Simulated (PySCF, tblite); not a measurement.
# C₅H₉BrOSi: geometry, infrared bands and NMR shifts

Wanted: the infrared bands and NMR shifts of C₅H₉BrOSi (`COC1=CC[C@H](Br)[SiH2]1`), by calculation.

Programs: tblite 0.8.0 and PySCF 2.14.0, with density-fitted response routines of our own. Each step states its level of theory. These are calculated values for one molecule in the gas phase, unless marked as measured. Atoms count from 0, in the outputs and in this text.

**1. Starting geometry**

17 atoms, charge 0, multiplicity 1; geometry from: force field or distance geometry start.

Bonds of the start (Å): C0–O1 1.44, O1–C2 1.38, C2–C3 1.32, C3–C4 1.45, C4–C5 1.51, C5–Br6 1.95, C5–Si7 1.89, Si7–C2 1.87, C0–H8 1.11, C0–H9 1.13, C0–H10 1.11, C3–H11 1.10, C4–H12 1.12, C4–H13 1.13, C5–H14 1.09, Si7–H15 1.45, Si7–H16 1.45.

**2. Geometry optimisation with GFN2-xTB**

What the job is given:

```
{"job": {"kind": "relax", "xc": "GFN2-xTB", "basis": "xTB"}, "charge": 0, "multiplicity": 1}
C      2.755800    -0.487500    -0.673200
O      1.435300    -0.933000    -1.026800
C      0.306300    -0.322500    -0.517200
C      0.093700     0.934100    -0.164100
C     -1.225700     1.257800     0.329900
C     -1.941300     0.095400     0.966400
Br    -1.175100    -0.266300     2.722000
Si    -1.312000    -1.215100    -0.244800
H      3.545200    -1.098500    -1.158500
H      2.835900     0.560700    -1.079300
H      2.884200    -0.383300     0.426000
H      0.918100     1.664500    -0.221900
H     -1.888300     1.751400    -0.420700
H     -1.064200     1.985600     1.178000
H     -3.025700     0.185600     0.985500
H     -1.103300    -2.503600     0.384400
H     -2.045800    -1.213200    -1.495500
```

Command:

```console
$ OMP_NUM_THREADS=1 python probes_run.py task.json out
```

The driver reads the jobs from task.json and runs them one after another.

The log of the run:

```text
step      E/eV     max force
  0    -683.46012    3.615
  1    -683.74986    1.041
  2    -683.85817    1.011
  3    -683.97331    0.775
  4    -684.00208    0.471
  5    -684.02169    0.260
  6    -684.03548    0.315
  7    -684.04772    0.261
  8    -684.05660    0.213
  9    -684.06388    0.218
 10    -684.07010    0.195
 11    -684.07578    0.190
 12    -684.08017    0.157
 13    -684.08300    0.166
 14    -684.08528    0.137
 15    -684.08779    0.151
 16    -684.09034    0.129
 17    -684.09267    0.107
 18    -684.09504    0.126
 19    -684.09817    0.150
 20    -684.10260    0.182
 21    -684.10723    0.158
 22    -684.11051    0.101
 23    -684.11283    0.103
 24    -684.11490    0.119
 25    -684.11742    0.138
 26    -684.12001    0.135
 27    -684.12185    0.105
 28    -684.12320    0.096
 29    -684.12488    0.129
 30    -684.12728    0.151
 31    -684.12991    0.158
 32    -684.13209    0.108
 33    -684.13401    0.100
 34    -684.13649    0.149
 35    -684.14005    0.166
 36    -684.14415    0.172
 37    -684.14746    0.118
 38    -684.14967    0.119
 39    -684.15168    0.119
 40    -684.15396    0.122
 41    -684.15559    0.160
 42    -684.15706    0.109
 43    -684.15799    0.073
 44    -684.15883    0.056
 45    -684.15940    0.065
 46    -684.16006    0.058
 47    -684.16045    0.046
 48    -684.16080    0.044
 49    -684.16116    0.041
 50    -684.16155    0.043
 51    -684.16192    0.045
 52    -684.16224    0.039
 53    -684.16251    0.039
 54    -684.16273    0.034
 55    -684.16293    0.042
 56    -684.16314    0.040
 57    -684.16333    0.038
 58    -684.16349    0.029
 59    -684.16362    0.026
 60    -684.16374    0.028
 61    -684.16385    0.024
 62    -684.16393    0.018
 63    -684.16397    0.016
 64    -684.16402    0.019
 65    -684.16408    0.021
 66    -684.16417    0.021
 67    -684.16425    0.019
 68    -684.16432    0.020
 69    -684.16438    0.021
 70    -684.16447    0.023
 71    -684.16459    0.033
 72    -684.16472    0.033
 73    -684.16482    0.025
 74    -684.16489    0.020
 75    -684.16497    0.025
 76    -684.16506    0.029
 77    -684.16514    0.026
 78    -684.16520    0.020
 79    -684.16526    0.020
 80    -684.16535    0.028
 81    -684.16546    0.029
 82    -684.16555    0.022
 83    -684.16561    0.013
 84    -684.16564    0.014
 85    -684.16566    0.012
 86    -684.16568    0.009
```

Step by step: (not every step is listed)

```csv
step,energy from step 0 (eV),largest force (eV/Å)
0,0.0000,3.6148
1,-0.2897,1.0413
2,-0.3981,1.0114
3,-0.5132,0.7751
4,-0.5420,0.4712
5,-0.5616,0.2599
6,-0.5754,0.3152
7,-0.5876,0.2611
8,-0.5965,0.2133
15,-0.6277,0.1514
22,-0.6504,0.1007
29,-0.6648,0.1289
36,-0.6840,0.1715
43,-0.6979,0.0727
50,-0.7014,0.0431
57,-0.7032,0.0378
64,-0.7039,0.0189
71,-0.7045,0.0334
78,-0.7051,0.0200
81,-0.7053,0.0295
82,-0.7054,0.0221
83,-0.7055,0.0133
84,-0.7055,0.0141
85,-0.7055,0.0124
86,-0.7056,0.0094
```

Close pairs (by a distance rule), those that changed most:

```csv
bond,before (Å),after (Å),change (Å)
C3–C4,1.446,1.502,+0.056
C4–H13,1.129,1.094,-0.036
C0–H9,1.127,1.095,-0.032
C5–Si7,1.892,1.921,+0.029
C0–O1,1.438,1.409,-0.028
C3–H11,1.103,1.079,-0.023
C5–Br6,1.949,1.973,+0.023
O1–C2,1.381,1.359,-0.022
```

The next job starts from the end point, and lists it.

**3. Infrared spectrum with GFN2-xTB**

What the job is given:

```
{"job": {"kind": "ir", "xc": "GFN2-xTB", "basis": "xTB"}, "charge": 0, "multiplicity": 1}
C      2.683685    -0.331370    -0.866247
O      1.483488    -1.066766    -0.793334
C      0.382662    -0.417686    -0.332012
C      0.269076     0.854811     0.058774
C     -1.089336     1.322163     0.495747
C     -1.977312     0.115806     0.788711
Br    -1.833616    -0.359187     2.697804
Si    -1.249184    -1.354395    -0.210449
H      3.438572    -1.019670    -1.242254
H      2.586446     0.517043    -1.551755
H      2.981278     0.036633     0.120836
H      1.071378     1.576932     0.069091
H     -1.550029     1.903987    -0.312042
H     -1.008394     1.988614     1.359061
H     -3.031694     0.341197     0.649571
H     -1.225434    -2.594834     0.553848
H     -1.938583    -1.501246    -1.495261
```

The log of the run:

```text
mode    cm-1     km/mol
  1      35.6      1.33
  2     106.5      5.30
  3     162.6      1.38
  4     182.2      0.39
  5     213.7      3.43
  6     243.7      1.26
  7     303.0      3.95
  8     351.2      1.58
  9     380.3      9.06
 10     442.4     10.70
 11     474.8     18.59
 12     527.8     25.83
 13     569.3     72.52
 14     623.5     83.83
 15     652.1     70.53
 16     710.0     27.79
 17     754.8    104.75
 18     778.0    201.34
 19     783.2     27.53
 20     945.3      3.46
 21     969.9      0.67
 22    1020.1     53.93
 23    1086.6      2.61
 24    1117.8     23.91
 25    1121.1      2.46
 26    1157.7      7.53
 27    1166.4      3.66
 28    1190.1    116.31
 29    1219.5     72.98
 30    1265.9      0.45
 31    1313.5      5.79
 32    1397.5      0.08
 33    1466.6      5.28
 34    1472.5      9.43
 35    1483.6      4.66
 36    1653.0     83.75
 37    2256.4    349.93
 38    2331.2    208.41
 39    2906.1     28.09
 40    2930.0     38.90
 41    2946.6     23.99
 42    2958.6     23.31
 43    2995.6     18.52
 44    3028.0     16.42
 45    3080.6     41.93
```

Hardware: 1 thread of Arm Neoverse N1, shared host.

Which atoms move in the most intense modes:

```csv
cm⁻¹,km/mol,atoms
624,83.8,"C4 22 %, C3 17 %, Si7 13 %, C5 13 %"
755,104.8,"C5 37 %, Si7 16 %, H14 11 %"
778,201.3,"H15 49 %, H16 41 %"
1190,116.3,"H14 39 %, O1 18 %, C2 17 %"
1220,73.0,"H14 41 %, C2 25 %, O1 13 %"
1653,83.8,"C2 49 %, C3 45 %"
2256,349.9,H16 96 %
2331,208.4,H15 96 %
```

**4. NMR shieldings: PBE0/pcSseg-1**

Same as in step 3 but for these lines:

```diff
@@ -1,2 +1,2 @@
-{"job": {"kind": "ir", "xc": "GFN2-xTB", "basis": "xTB"}, "charge": 0, "multiplicity": 1}
+{"job": {"kind": "nmr", "xc": "PBE0", "basis": "pcSseg-1"}, "charge": 0, "multiplicity": 1}
 C      2.683685    -0.331370    -0.866247
```

Level: GIAO PBE0/pcSseg-1 NMR shielding, non-relativistic, gas phase.

The log of the run:

```text
coarse grid: 67072 points
cycle   1  E = -3133.6766059029  dE = -2.012e-01  |g| = 8.294e-01  |ddm| = 3.857e+00
cycle   2  E = -3133.6533547816  dE =  2.325e-02  |g| = 7.136e-01  |ddm| = 9.900e-01
cycle   3  E = -3133.7228288851  dE = -6.947e-02  |g| = 2.641e-01  |ddm| = 7.398e-01
cycle   4  E = -3133.7337992557  dE = -1.097e-02  |g| = 6.928e-02  |ddm| = 2.106e-01
cycle   5  E = -3133.7347121535  dE = -9.129e-04  |g| = 2.333e-02  |ddm| = 7.996e-02
cycle   6  E = -3133.7348476501  dE = -1.355e-04  |g| = 5.019e-03  |ddm| = 2.463e-02
cycle   7  E = -3133.7348532397  dE = -5.590e-06  |g| = 1.312e-03  |ddm| = 5.685e-03
final grid: 140600 points
cycle   8  E = -3133.7348968068  dE =  2.526e-07  |g| = 1.692e-03  |ddm| = 3.362e-03
cycle   9  E = -3133.7348961360  dE =  6.708e-07  |g| = 2.342e-03  |ddm| = 4.091e-03
cycle  10  E = -3133.7348975299  dE = -1.394e-06  |g| = 2.396e-04  |ddm| = 2.335e-03
cycle  11  E = -3133.7348975446  dE = -1.469e-08  |g| = 4.477e-05  |ddm| = 2.526e-04
cycle  12  E = -3133.7348975450  dE = -3.733e-10  |g| = 1.117e-05  |ddm| = 4.047e-05
converged SCF energy = -3133.7348975450

GIAO shielding tensors (ppm)
atom      isotropic    diamagn.    paramagn.     s11        s22        s33       span
  0 C      128.900     245.043    -116.143     97.910    109.357    179.431     81.521
  1 O      222.337     396.238    -173.901    101.310    235.607    330.093    228.783
  2 C       18.435     255.370    -236.935    -69.578     41.559     83.324    152.902
  3 C       69.688     257.996    -188.308    -25.638     78.655    156.047    181.685
  4 C      141.235     246.788    -105.552    121.939    138.181    163.586     41.647
  5 C      145.252     251.636    -106.384    118.518    148.910    168.329     49.811
  6 Br    2108.656    3122.505   -1013.849   1301.745   2031.692   2992.531   1690.786
  7 Si     375.665     879.282    -503.617    313.212    383.532    430.251    117.039
  8 H       27.601      27.384       0.217     23.533     25.785     33.484      9.951
  9 H       28.203      29.231      -1.028     25.240     25.584     33.784      8.545
 10 H       28.137      29.406      -1.269     24.996     26.003     33.412      8.416
 11 H       26.408      33.492      -7.084     23.333     26.359     29.533      6.200
 12 H       28.488      29.886      -1.398     23.836     26.577     35.050     11.214
 13 H       28.742      29.773      -1.032     23.780     28.746     33.698      9.918
 14 H       28.139      29.661      -1.522     21.534     26.986     35.896     14.362
 15 H       27.100      28.382      -1.282     23.062     26.380     31.858      8.796
 16 H       26.743      28.688      -1.945     23.513     24.105     32.611      9.098
```

Wall time 71 s (1 thread of Arm Neoverse N1, shared host); peak memory 1 GiB.

Shifts follow as δ = σ(reference) − σ, with reference shieldings (ppm) from runs at the same level and on the same kind of geometry: 1H TMS 31.72, 13C TMS 186.9, 29Si TMS 349.2, 17O H2O 336.1, 79Br HBr 2622. The references are single molecules in the gas phase, so shifts against H2O, NH3, PH3, H3PO4 or CFCl3 are not on the usual liquid scales and can be off by tens of ppm. Atoms listed in one row are averaged.

```csv
atoms,environment,σ (ppm),δ (ppm),δ scaled to CDCl3
C2,alkene carbon bearing oxygen,18.4,168.5,162.5
C3,β carbon of an enol-ether or enamine type C=C,69.7,117.2,112.5
C0,methyl carbon bonded to O,128.9,58.0,54.7
C4,allylic sp3 CH2,141.2,45.7,42.7
C5,sp3 CH bonded to Br and Si,145.3,41.7,23.9
H11,hydrogen on a β carbon of an enol-ether or enamine type C=C,26.41,5.31,5.11
H16,"hydrogen on a silicon bonded to 2 C, in a 5-membered ring",26.74,4.97,–
H15,"hydrogen on a silicon bonded to 2 C, in a 5-membered ring",27.10,4.62,–
"H8, H9, H10",hydrogen on a methyl carbon bonded to O,27.98,3.74,3.63
H14,hydrogen on an sp3 CH bonded to Br and Si,28.14,3.58,3.48
H12,hydrogen on an allylic sp3 CH2,28.49,3.23,3.15
H13,hydrogen on an allylic sp3 CH2,28.74,2.98,2.91
O1,ether oxygen,222.3,113.7,–
Br6,bromine bonded to C,2109,513,–
Si7,"silicon bonded to 2 C, 2 H, in a 5-membered ring",375.7,-26.5,–
```

The scaled column applies a straight-line fit of computed shieldings to shifts measured in CDCl3, with any fitted terms for Cl, Br or S neighbours (root-mean-square error 0.16 ppm for H, 1.9 ppm for C).

The run also stored atomic charges by several schemes (e):

```csv
atoms,Mulliken,IAO,Hirshfeld,ESP fit
C0,-0.04,-0.21,-0.03,-0.10
O1,-0.48,-0.33,-0.12,-0.27
C2,-0.02,-0.08,-0.03,0.07
C3,-0.24,-0.24,-0.09,-0.25
C4,-0.09,-0.25,-0.08,-0.07
C5,-0.51,-0.40,-0.09,-0.46
Br6,-0.15,-0.08,-0.06,-0.10
Si7,0.77,0.76,0.33,0.47
```

Mayer bond orders: C0–O1 0.91, O1–C2 1.00, C2–C3 1.75, C3–C4 1.04, C4–C5 0.98, C5–Br6 0.99, C5–Si7 0.81, Si7–C2 0.88.

Ring of atoms C2, C3, C4, C5, Si7: NICS(0) -3.6, NICS(1) -3.1, NICS(1)zz -1.5 ppm (means of both faces).

**5. Outcome**

```
                                                              quantity                                         value
                             strongest single infrared mode (GFN2-xTB)                         2256 cm⁻¹, 350 km/mol
                                          zero-point energy (GFN2-xTB)                                 78.3 kcal/mol
                                13C shifts against TMS (PBE0/pcSseg-1)            168.5, 117.2, 58.0, 45.7, 41.7 ppm
1H shifts against TMS (PBE0/pcSseg-1, means over atoms taken as alike)  5.31, 4.97, 4.62, 3.74, 3.58, 3.23, 2.98 ppm
                                17O shifts against H2O (PBE0/pcSseg-1)                                     113.7 ppm
                               79Br shifts against HBr (PBE0/pcSseg-1)                                       513 ppm
                               29Si shifts against TMS (PBE0/pcSseg-1)                                     -26.5 ppm
```

What this shows: Over 86 steps the energy fell by 0.706 eV; of the close pairs, C3–C4 changed most, 1.446 to 1.502 Å. No mode is imaginary among the 45: a minimum at this level. The strongest single mode, at 2256 cm⁻¹, moves mainly H16. GFN2-xTB is a fitted tight-binding method: band positions and strengths are rough. Its intensities can rank the bands wrongly. C5 stands next to heavy halogen, whose spin-orbit shielding this run leaves out, so the computed shift lies too far downfield, most of all for carbon beside Br or I. C2 (alkene carbon bearing oxygen) lies farthest downfield among carbon, at 168.5 ppm; an sp2 carbon further deshielded by the attached heteroatom. H11 (hydrogen on a β carbon of an enol-ether or enamine type C=C) lies farthest downfield among hydrogen, at 5.31 ppm; olefinic region. At PBE0/pcSseg-1: The widest tensor belongs to Br6: span 1691 ppm, with a paramagnetic part of -1014 ppm. Spin-orbit coupling is left out, which matters for shieldings and couplings at and beside the heavy atoms.
